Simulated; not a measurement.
# Nb3H2: one candidate structure, part 3 of 3

Where does Nb3H2 go from the start given, corundum type (R-3c, No. 167)?

DFT PBE, scalar-relativistic, plane waves, PAW. The steps go on from the part before.

### Step 4. The relaxation

File input.yaml:

```yaml
crystal:
  lattice:
    - [2.5458945196, 1.4698728862, 5.2928129151]
    - [-2.5458945196, 1.4698728862, 5.2928129151]
    - [0.0, -2.9397457724, 5.2928129151]
  atoms:
    - { symbol: Nb, position: [0.5905859082, 0.9094140918, 0.25] }
    - { symbol: Nb, position: [0.25, 0.5905859082, 0.9094140918] }
    - { symbol: Nb, position: [0.9094140918, 0.25, 0.5905859082] }
    - { symbol: Nb, position: [0.4094140918, 0.0905859082, 0.75] }
    - { symbol: Nb, position: [0.75, 0.4094140918, 0.0905859082] }
    - { symbol: Nb, position: [0.0905859082, 0.75, 0.4094140918] }
    - { symbol: H, position: [0.3301346787, 0.3301346787, 0.3301346787] }
    - { symbol: H, position: [0.1698653213, 0.1698653213, 0.1698653213] }
    - { symbol: H, position: [0.6698653213, 0.6698653213, 0.6698653213] }
    - { symbol: H, position: [0.8301346787, 0.8301346787, 0.8301346787] }
basis:
  ecutwfc: 420
kpoints:
  mp_grid: { grid: [12, 12, 12] }
hamiltonian:
  xc: pbe
scf:
  occupations: { method: gaussian, width: 0.1 }
output:
  forces: true
  stress: true
  eigenvalues: true
relax:
  adjacent_minimum: "off"
  f_tol: 0.01
  max_steps: 80
  cell: { stress_tol: 0.05 }
```

The run is started by

```bash
$ dft run input.yaml --threads 1 --pin off --max-ram 2560MiB --backend cpu --events-out ev --progress --plain --runs-dir out
```

Log:

```text
Warning: RAYON_NUM_THREADS=1 ignored (pool sized by the plan → 1); use --threads N
Engine: dft, x86_64-unknown-linux-gnu
Pseudopotentials: kind: paw
Pseudopotential: Nb, paw, valence charge 13, recommended cutoff 420 eV (normal), Nb.paw
Pseudopotential: H, paw, valence charge 1, recommended cutoff 420 eV (normal), H.paw
Functional definition: PBE
  parameter kappa = 0.804
  parameter beta = 0.06672455060314922
  exchange = pbe_x(kappa = kappa, mu = beta*pi^2/3)
  correlation = pbe_c(beta = beta)
Crystal: 10 atoms, lattice volume = 118.839 Å³
Basis set: ecut = 420 eV, 2351 PW (Γ), exchange–correlation on 90×90×90 points (8 copies of the dense FFT grid, shifted against one another)
Bands: 51, of which v1, the nominal top of the filled ones, is band 41 counted from 1 (40 counted from 0)
Symmetry: 12 space group operations
Space group: R-3c (ITA 167), of the structure as read, at distance tolerance 4.9e-5 Å
k-points: 189 of 1728
Non-local potential: Nb, projectors of the file, l = 0: 3, l = 1: 2, l = 2: 2, l = 3: 1
Non-local potential: H, projectors of the file, l = 0: 2, l = 1: 1
PAW form: soft (Blöchl's): semilocal exchange-correlation on the pseudo side does not see the compensation charge
PAW one-centre angular grid: Nb, 590 points (default); XC on 64 Gauss nodes
PAW one-centre angular grid: H, 110 points (default); XC on 64 Gauss nodes
Initial density: superposition of atomic densities (neutral atoms: chi_scale 0, normalization atom), corrected by the library's trained network
Initial wavefunctions: pseudopotential atomic-orbital guess
Functional: x = pbe(κ = 0.804, μ = 0.2195149727645171), c = pbe(β = 0.06672455060314922)
SCF iter   1: F=—  HF=-27377.273660 eV  |F-HF|=—  |Δ(HF+E_count)|=         —  Δρ=6.58e-3  dr2=6.80e-2  ethr=1.77e-3  ⟨swp⟩=5.5  Hψ=36097  notcnv=0
preconditioner: auto → Kerker (q_TF=auto, 2.565 Å⁻¹)  [metal: Δε(μ)=0.001 eV  Ē_g=4.426 eV  σ=0.100 eV  W_gap=0.00  n_scr=34 (ndim 8)  ℏωp=19.9 eV  f_vac=0.000  D(μ)=7.00/eV (n_scr^D=70)]
SCF iter   2: F=—  HF=-27377.261930 eV  |F-HF|=—  |Δ(HF+E_count)|=   1.17e-2  Δρ=3.76e-3  dr2=2.54e-2  ethr=8.29e-5  ⟨swp⟩=1.0  Hψ=11152  notcnv=0
SCF iter   3: F=—  HF=-27377.255600 eV  |F-HF|=—  |Δ(HF+E_count)|=   6.33e-3  Δρ=6.05e-4  dr2=5.61e-4  ethr=3.10e-5  ⟨swp⟩=2.0  Hψ=11870  notcnv=0
SCF iter   4: F=—  HF=-27377.255437 eV  |F-HF|=—  |Δ(HF+E_count)|=   1.63e-4  Δρ=1.25e-4  dr2=1.94e-5  ethr=6.84e-7  ⟨swp⟩=2.0  Hψ=12209  notcnv=0
SCF iter   5: F=—  HF=-27377.255392 eV  |F-HF|=—  |Δ(HF+E_count)|=   4.51e-5  Δρ=3.45e-5  dr2=1.15e-6  ethr=2.36e-8  ⟨swp⟩=2.0  Hψ=12441  notcnv=0
SCF iter   6: F=-27377.255392 eV  HF=-27377.255392 eV  |F-HF|=4.15e-9  |Δ(HF+E_count)|=   8.52e-8  Δρ=5.94e-6  dr2=3.40e-8  ethr=1.22e-10  ⟨swp⟩=8.7  Hψ=38932  notcnv=0
SCF 1 converged in 6 iterations: F = -27377.255392 eV  dr2 = 3.40e-8
relax step   1: F+E_penalty+E_count = -27377.25539201 eV  Δ(F+E_penalty+E_count) = +0.000e0 eV  max|allowed force component| = 2.772e-2 eV/Å  Δτ_max = 0.0000 Å  P = +0.242 GPa  Ω = 118.839 Å³  (6 SCF iters, dr2 threshold 1.00e-7 eV, accepted)
Crystal: 10 atoms, lattice volume = 119.672 Å³
Initial density: handed on by an earlier stage of this run
Initial wavefunctions: those handed on with the density
iter 1 solved again at ethr=1.52e-6 eV; its pass at ethr=3.10e-3 eV (dr2=1.25e-3 eV) is discarded
SCF iter   1: F=—  HF=-27377.253025 eV  |F-HF|=—  |Δ(HF+E_count)|=         —  Δρ=1.43e-3  dr2=1.35e-3  ethr=1.52e-6  ⟨swp⟩=2.8  Hψ=47075  notcnv=0
preconditioner: auto → Kerker (q_TF=auto, 2.562 Å⁻¹)  [metal: Δε(μ)=0.004 eV  Ē_g=4.394 eV  σ=0.100 eV  W_gap=0.02  n_scr=34 (ndim 8)  ℏωp=19.8 eV  f_vac=0.000  D(μ)=7.21/eV (n_scr^D=70)]
SCF iter   2: F=—  HF=-27377.252917 eV  |F-HF|=—  |Δ(HF+E_count)|=   1.08e-4  Δρ=8.50e-4  dr2=5.12e-4  ethr=1.52e-6  ⟨swp⟩=1.0  Hψ=9639  notcnv=0
SCF iter   3: F=—  HF=-27377.252856 eV  |F-HF|=—  |Δ(HF+E_count)|=   6.07e-5  Δρ=7.58e-5  dr2=5.92e-6  ethr=6.24e-7  ⟨swp⟩=2.7  Hψ=12661  notcnv=0
SCF iter   4: F=—  HF=-27377.252817 eV  |F-HF|=—  |Δ(HF+E_count)|=   3.91e-5  Δρ=1.68e-5  dr2=2.29e-7  ethr=7.22e-9  ⟨swp⟩=2.3  Hψ=14666  notcnv=0
iter 5 did not close the SCF: its close was put off for the readings that it lacked (scf_convergence_deferred on its scf_iter line)
SCF iter   5: F=-27377.252817 eV  HF=-27377.252817 eV  |F-HF|=4.75e-9  |Δ(HF+E_count)|=   2.62e-8  Δρ=2.95e-6  dr2=1.14e-8  ethr=2.79e-10  ⟨swp⟩=2.0  Hψ=12821  notcnv=0
SCF iter   6: F=-27377.252817 eV  HF=-27377.252817 eV  |F-HF|=1.46e-10  |Δ(HF+E_count)|=   2.07e-9  Δρ=6.14e-7  dr2=3.97e-10  ethr=1.39e-11  ⟨swp⟩=1.8  Hψ=26928  notcnv=0
SCF 2 converged in 6 iterations: F = -27377.252817 eV  dr2 = 3.97e-10
relax step   2: F+E_penalty+E_count = -27377.25281670 eV  Δ(F+E_penalty+E_count) = +2.575e-3 eV  max|allowed force component| = 2.491e-2 eV/Å  Δτ_max = 0.0081 Å  P = -0.921 GPa  Ω = 119.672 Å³  energy of the carried Pulay correction = -4.660e-4 eV  (6 SCF iters, dr2 threshold 3.72e-7 eV, rejected (line search))
Crystal: 10 atoms, lattice volume = 119.045 Å³
iter 1 solved again at ethr=6.18e-7 eV; its pass at ethr=3.10e-3 eV (dr2=5.07e-4 eV) is discarded
SCF iter   1: F=—  HF=-27377.255917 eV  |F-HF|=—  |Δ(HF+E_count)|=         —  Δρ=8.95e-4  dr2=5.54e-4  ethr=6.18e-7  ⟨swp⟩=2.8  Hψ=44991  notcnv=0
preconditioner: auto → Kerker (q_TF=auto, 2.564 Å⁻¹)  [metal: Δε(μ)=0.003 eV  Ē_g=4.414 eV  σ=0.100 eV  W_gap=0.02  n_scr=34 (ndim 8)  ℏωp=19.8 eV  f_vac=0.000  D(μ)=7.10/eV (n_scr^D=70)]
SCF iter   2: F=—  HF=-27377.255854 eV  |F-HF|=—  |Δ(HF+E_count)|=   6.27e-5  Δρ=5.29e-4  dr2=2.03e-4  ethr=6.18e-7  ⟨swp⟩=1.0  Hψ=9639  notcnv=0
SCF iter   3: F=—  HF=-27377.255837 eV  |F-HF|=—  |Δ(HF+E_count)|=   1.80e-5  Δρ=5.02e-5  dr2=2.78e-6  ethr=2.47e-7  ⟨swp⟩=2.1  Hψ=10948  notcnv=0
SCF iter   4: F=—  HF=-27377.255790 eV  |F-HF|=—  |Δ(HF+E_count)|=   4.64e-5  Δρ=1.38e-5  dr2=1.67e-7  ethr=3.38e-9  ⟨swp⟩=2.0  Hψ=12864  notcnv=0
SCF iter   5: F=—  HF=-27377.255790 eV  |F-HF|=—  |Δ(HF+E_count)|=   1.85e-8  Δρ=2.68e-6  dr2=7.97e-9  ethr=2.04e-10  ⟨swp⟩=2.0  Hψ=12766  notcnv=0
SCF iter   6: F=—  HF=-27377.255790 eV  |F-HF|=—  |Δ(HF+E_count)|=   1.31e-9  Δρ=5.77e-7  dr2=3.84e-10  ethr=9.72e-12  ⟨swp⟩=2.2  Hψ=16071  notcnv=0
SCF iter   7: F=-27377.255790 eV  HF=-27377.255790 eV  |F-HF|=1.46e-11  |Δ(HF+E_count)|=  8.00e-11  Δρ=1.37e-7  dr2=2.30e-11  ethr=1.00e-12  ⟨swp⟩=4.2  Hψ=29710  notcnv=0
SCF 3 converged in 7 iterations: F = -27377.255790 eV  dr2 = 2.30e-11
relax step   3: F+E_penalty+E_count = -27377.25579011 eV  Δ(F+E_penalty+E_count) = -3.981e-4 eV  max|allowed force component| = 3.599e-3 eV/Å  Δτ_max = 0.0033 Å  P = -0.041 GPa  Ω = 119.045 Å³  energy of the carried Pulay correction = -1.155e-4 eV  (7 SCF iters, accepted)
Initial wavefunctions: pseudopotential atomic-orbital guess (no wavefunctions were taken with the density)
iter 1 solved again at ethr=2.70e-8 eV; its pass at ethr=3.10e-3 eV (dr2=2.22e-5 eV) is discarded
SCF iter   1: F=—  HF=-27377.255946 eV  |F-HF|=—  |Δ(HF+E_count)|=         —  Δρ=2.18e-5  dr2=1.49e-8  ethr=2.70e-8  ⟨swp⟩=3.3  Hψ=61878  notcnv=0
preconditioner: auto → Kerker (q_TF=auto, 2.564 Å⁻¹)  [metal: Δε(μ)=0.001 eV  Ē_g=4.413 eV  σ=0.100 eV  W_gap=0.01  n_scr=34 (ndim 8)  ℏωp=19.8 eV  f_vac=0.000  D(μ)=7.11/eV (n_scr^D=70)]
SCF iter   2: F=—  HF=-27377.255900 eV  |F-HF|=—  |Δ(HF+E_count)|=   4.64e-5  Δρ=1.11e-5  dr2=3.81e-9  ethr=1.82e-11  ⟨swp⟩=2.3  Hψ=17382  notcnv=0
iter 3 did not close the SCF: its close was put off for the readings that it lacked (scf_convergence_deferred on its scf_iter line)
SCF iter   3: F=-27377.255900 eV  HF=-27377.255900 eV  |F-HF|=4.00e-11  |Δ(HF+E_count)|=   3.13e-7  Δρ=2.29e-7  dr2=1.33e-11  ethr=4.65e-12  ⟨swp⟩=2.0  Hψ=10395  notcnv=0
iter 4 did not close the SCF: its close was put off for the readings that it lacked (scf_convergence_deferred on its scf_iter line)
SCF iter   4: F=-27377.255900 eV  HF=-27377.255900 eV  |F-HF|=3.64e-12  |Δ(HF+E_count)|=  2.55e-11  Δρ=8.02e-8  dr2=1.97e-12  ethr=1.00e-12  ⟨swp⟩=1.0  Hψ=9639  notcnv=0
iter 5 did not close the SCF: its close was put off for the readings that it lacked (scf_convergence_deferred on its scf_iter line)
SCF iter   5: F=-27377.255900 eV  HF=-27377.255900 eV  |F-HF|=1.46e-11  |Δ(HF+E_count)|=  1.09e-11  Δρ=1.06e-8  dr2=7.36e-14  ethr=1.00e-12  ⟨swp⟩=1.0  Hψ=9639  notcnv=0
iter 6 did not close the SCF: its close was put off for the readings that it lacked (scf_convergence_deferred on its scf_iter line)
SCF iter   6: F=-27377.255900 eV  HF=-27377.255900 eV  |F-HF|=1.46e-11  |Δ(HF+E_count)|=  1.46e-11  Δρ=3.59e-9  dr2=1.00e-14  ethr=1.00e-12  ⟨swp⟩=1.0  Hψ=9639  notcnv=0
SCF iter   7: F=-27377.255900 eV  HF=-27377.255900 eV  |F-HF|=7.28e-12  |Δ(HF+E_count)|=  7.28e-12  Δρ=9.92e-10  dr2=6.48e-16  ethr=1.00e-12  ⟨swp⟩=1.1  Hψ=20251  notcnv=0
SCF 4 converged in 7 iterations: F = -27377.255900 eV  dr2 = 6.48e-16
relax step   4: F+E_penalty+E_count = -27377.25589995 eV  Δ(F+E_penalty+E_count) = -1.098e-4 eV  max|allowed force component| = 3.604e-3 eV/Å  Δτ_max = 0.0000 Å  P = -0.041 GPa  Ω = 119.045 Å³  stress off target by 4.52e-2 GPa  SCF on the basis re-selected at this cell (its energy is not comparable with the rows above)  (7 SCF iters)
basis re-selected at this cell: Δ(F+E_penalty+E_count) = -1.098e-4 eV, ΔP = +0.000 GPa vs the last step (what re-selecting the basis moved, of the pressure what is left beyond the Pulay correction that the steps carried, after the strain that the cell walked since its last selection, with what the two solves' SCF thresholds leave and, on support functions, any second-order correction that the steps lacked; it is no measure of the basis error at this ecutwfc). This SCF's stress stands 4.52e-2 GPa from its target on what of the cell is left free (relax.cell.stress_tol is 5.00e-2 GPa) and its largest allowed force component is 3.60e-3 eV/Å (relax.f_tol is 1.00e-2 eV/Å): within both
SCF converged after 7 iterations
Free energy (F): -27377.255900 eV
Harris-Foulkes:  -27377.255900 eV  (|F-HF|=7.28e-12)
Internal energy: -27377.220329 eV  (E = F + TS)
E sigma→0 (E₀):  -27377.238115 eV
Entropy (-TS):   -0.035571 eV (-3.557 meV/atom)
Fermi energy:    16.866408 eV
--- Per-component energies (eV) ---
  E_band       = -473.403930
  E_kinetic    = 2422.466784
  E_local      = -4340.072900  (includes V_loc(G=0)·N_el)
  E_nonlocal   = 721.906260
  E_hartree    = 1347.524790
  E_xc         = -1090.669892
  E_vxc        = -1326.384434  (∫ρ·V_xc dr)
  E_paw        = -18441.467212  (= ΣΔE_a)
  E_vpaw       = -646.364896  (= ΣTr[D̂ρ^β])
  E_aug_tail   = -0.004327  (compensation charges beyond the density's cutoff)
  E_ewald      = -7996.903833
  E_smearing   = -0.035571  (= −TS)
  E_closure    = -0.000000  (closes the sum)
  Σ components = -27377.255900   (vs F -27377.255900, Δ=0.00e0)
--- Forces (eV/Å), atoms counted from 1 ---
  atom   1  Nb    -0.00360374     0.00000000    -0.00000000
  atom   2  Nb     0.00180187    -0.00312093     0.00000000
  atom   3  Nb     0.00180187     0.00312093     0.00000000
  atom   4  Nb     0.00360374    -0.00000000     0.00000000
  atom   5  Nb    -0.00180187     0.00312093    -0.00000000
  atom   6  Nb    -0.00180187    -0.00312093    -0.00000000
  atom   7  H      0.00000000    -0.00000000    -0.00197993
  atom   8  H      0.00000000     0.00000000     0.00197993
  atom   9  H     -0.00000000     0.00000000     0.00197993
  atom  10  H     -0.00000000    -0.00000000    -0.00197993
  max |Σ_I F_I| component: 9.52e-18 eV/Å
--- Stress (GPa, compression-positive) ---
       -0.045226      -0.000000       0.000000
       -0.000000      -0.045226       0.000000
        0.000000       0.000000      -0.031355
  P = ⅓ Tr σ = -0.0406 GPa (-0.406 kbar)
--- Band table (eV; the first three rows and the last of 189) ---
  k-point 0: bands = ["-37.8899", "-37.7844", "-37.6619", "-37.6619", "-37.6592", "-37.6592", "-14.3865", "-14.1750", "-14.1750", "-14.1691", "-14.1372", "-14.1372", "-14.1248", "-14.0901", "-13.9999", "-13.7047", "-13.7047", "-13.6579", "-13.6579", "-13.5382", "-13.3736", "-13.3736", "-13.3029", "-13.3029", "7.9793", "10.5678", "10.7313", "11.5345", "12.8924", "13.8386", "14.5252", "14.5252", "14.8239", "14.8239", "15.9550", "16.1395", "16.1727", "16.1727", "16.3164", "16.3164", "16.9800", "16.9800", "17.0752", "17.4997", "17.4997", "17.5736", "18.1900", "18.2996", "19.0441", "19.0441", "20.4044"]
  k-point 1: bands = ["-37.8857", "-37.7817", "-37.6660", "-37.6644", "-37.6597", "-37.6591", "-14.3792", "-14.2410", "-14.2258", "-14.2236", "-14.1745", "-14.0578", "-14.0489", "-14.0262", "-13.9507", "-13.7197", "-13.7048", "-13.6537", "-13.6523", "-13.5402", "-13.3975", "-13.3807", "-13.3280", "-13.3077", "8.0442", "10.5380", "10.6901", "11.4730", "12.9817", "13.7353", "14.5449", "14.6127", "14.8177", "15.0308", "15.8364", "15.9622", "16.0404", "16.1258", "16.1362", "16.5227", "16.8845", "17.0597", "17.2032", "17.4193", "17.5162", "17.6893", "18.1782", "18.4217", "18.9044", "18.9796", "20.1534"]
  k-point 2: bands = ["-37.8734", "-37.7738", "-37.6765", "-37.6692", "-37.6627", "-37.6617", "-14.3637", "-14.3084", "-14.2938", "-14.2538", "-14.2185", "-13.9595", "-13.9434", "-13.9302", "-13.8689", "-13.7481", "-13.7030", "-13.6451", "-13.6435", "-13.5467", "-13.4634", "-13.4182", "-13.3826", "-13.3236", "8.2319", "10.4644", "10.5736", "11.3106", "13.2287", "13.5482", "14.5649", "14.8093", "14.9237", "15.4038", "15.4045", "15.6368", "15.8792", "16.0282", "16.0322", "16.6801", "16.7131", "17.2084", "17.2088", "17.2804", "17.7233", "17.9789", "18.3343", "18.5726", "18.6310", "18.8469", "19.7282"]
  k-point 188: bands = ["-37.8375", "-37.8375", "-37.6605", "-37.6605", "-37.6605", "-37.6605", "-14.2093", "-14.2093", "-14.1102", "-14.1102", "-14.1102", "-14.1102", "-14.0044", "-14.0044", "-13.9510", "-13.9510", "-13.7300", "-13.7300", "-13.7300", "-13.7300", "-13.3388", "-13.3388", "-13.3388", "-13.3388", "9.4217", "9.4217", "10.5761", "10.5761", "14.0300", "14.0300", "14.9754", "14.9754", "14.9754", "14.9754", "15.4436", "15.4436", "16.1064", "16.1064", "16.1064", "16.1064", "17.0495", "17.0495", "17.0495", "17.0495", "17.2606", "17.2606", "19.0318", "19.0318", "20.0407", "20.0407", "20.0407"]
--- Relaxed structure (3 steps of the walk, 2 accepted, 1 SCFs on fresh bases) ---
  F+E_penalty+E_count = -27377.25589995 eV   max|allowed force component| = 3.604e-3 eV/Å   (the final SCF, on the basis selected at the relaxed cell)
  cell:  # Å, volume = 119.0447 Å³
    - [2.546025991429931, 1.4699487915158544, 5.301437912117631]
    - [-2.546025991429931, 1.4699487915158544, 5.301437912117631]
    - [-4.146716692810816e-34, -2.9398975830317093, 5.301437912117631]
  atoms:
    - { symbol: Nb, position: [0.5899294635965626, 0.9100705364034374, 0.25] }
    - { symbol: Nb, position: [0.25, 0.5899294635965626, 0.9100705364034374] }
    - { symbol: Nb, position: [0.9100705364034373, 0.25, 0.5899294635965627] }
    - { symbol: Nb, position: [0.4100705364034374, 0.08992946359656268, 0.75] }
    - { symbol: Nb, position: [0.75, 0.4100705364034373, 0.08992946359656262] }
    - { symbol: Nb, position: [0.08992946359656273, 0.75, 0.41007053640343727] }
    - { symbol: H, position: [0.3302040442863061, 0.3302040442863061, 0.33020404428630606] }
    - { symbol: H, position: [0.1697959557136939, 0.1697959557136939, 0.16979595571369388] }
    - { symbol: H, position: [0.6697959557136939, 0.6697959557136939, 0.6697959557136938] }
    - { symbol: H, position: [0.8302040442863061, 0.8302040442863061, 0.8302040442863061] }
```

Wall time 3.7 min (1 thread of Intel Xeon Platinum 8375C at 2.90GHz (Ice Lake), shared host); peak memory 1 GiB.

Step by step:

```
step  E - E(step 1) (eV/cell)  largest force component (eV/Å)  pressure (GPa)  volume (Å³)
   1                   0.0000                          0.0277            0.24       118.84
   2                   0.0026                          0.0249           -0.92       119.67
   3                  -0.0004                          0.0036           -0.04       119.04
   4                  -0.0005                          0.0036           -0.04       119.04
```

Step 1 is the start. Step 4 repeats the geometry before it on a plane-wave basis chosen anew for that cell, so its energy need not be comparable with the rows above. Step 2 was tried and not accepted.

Lengths and angles in the start's conventional setting:

|  | before | after | change |
| --- | --- | --- | --- |
| a (Å) | 5.092 | 5.092 | 0.0 % |
| b (Å) | 5.092 | 5.092 | 0.0 % |
| c (Å) | 15.878 | 15.904 | +0.2 % |
| volume (Å³/atom) | 11.88 | 11.90 | +0.2 % |
| shortest distance (Å) | 2.151 | 2.150 | 0.0 % |
| space group (0.01 Å) | R-3c | R-3c | same |

The run keeps the 12 symmetry operations of the start, so it could not have lowered the symmetry.

### Step 5. Results

What follows sums up all 3 parts. Changes of volume or cell count from the first structure of part 1.

Formation energies count from the elements, computed with the same settings in runs not shown here.

| quantity | value |
| --- | --- |
| cell (conventional) | a = 5.092 Å, b = 5.092 Å, c = 15.904 Å, α = 90.00°, β = 90.00°, γ = 120.00° |
| space group | R-3c (No. 167) |
| volume | 11.90 Å³/atom |
| gap on the mesh | none (metal) |
| formation energy from the elements | -0.004 eV/atom |

In words: The space group stayed R-3c, and from the first guess the volume went from 12.16 to 11.90 Å³/atom. Its formation energy is near zero.
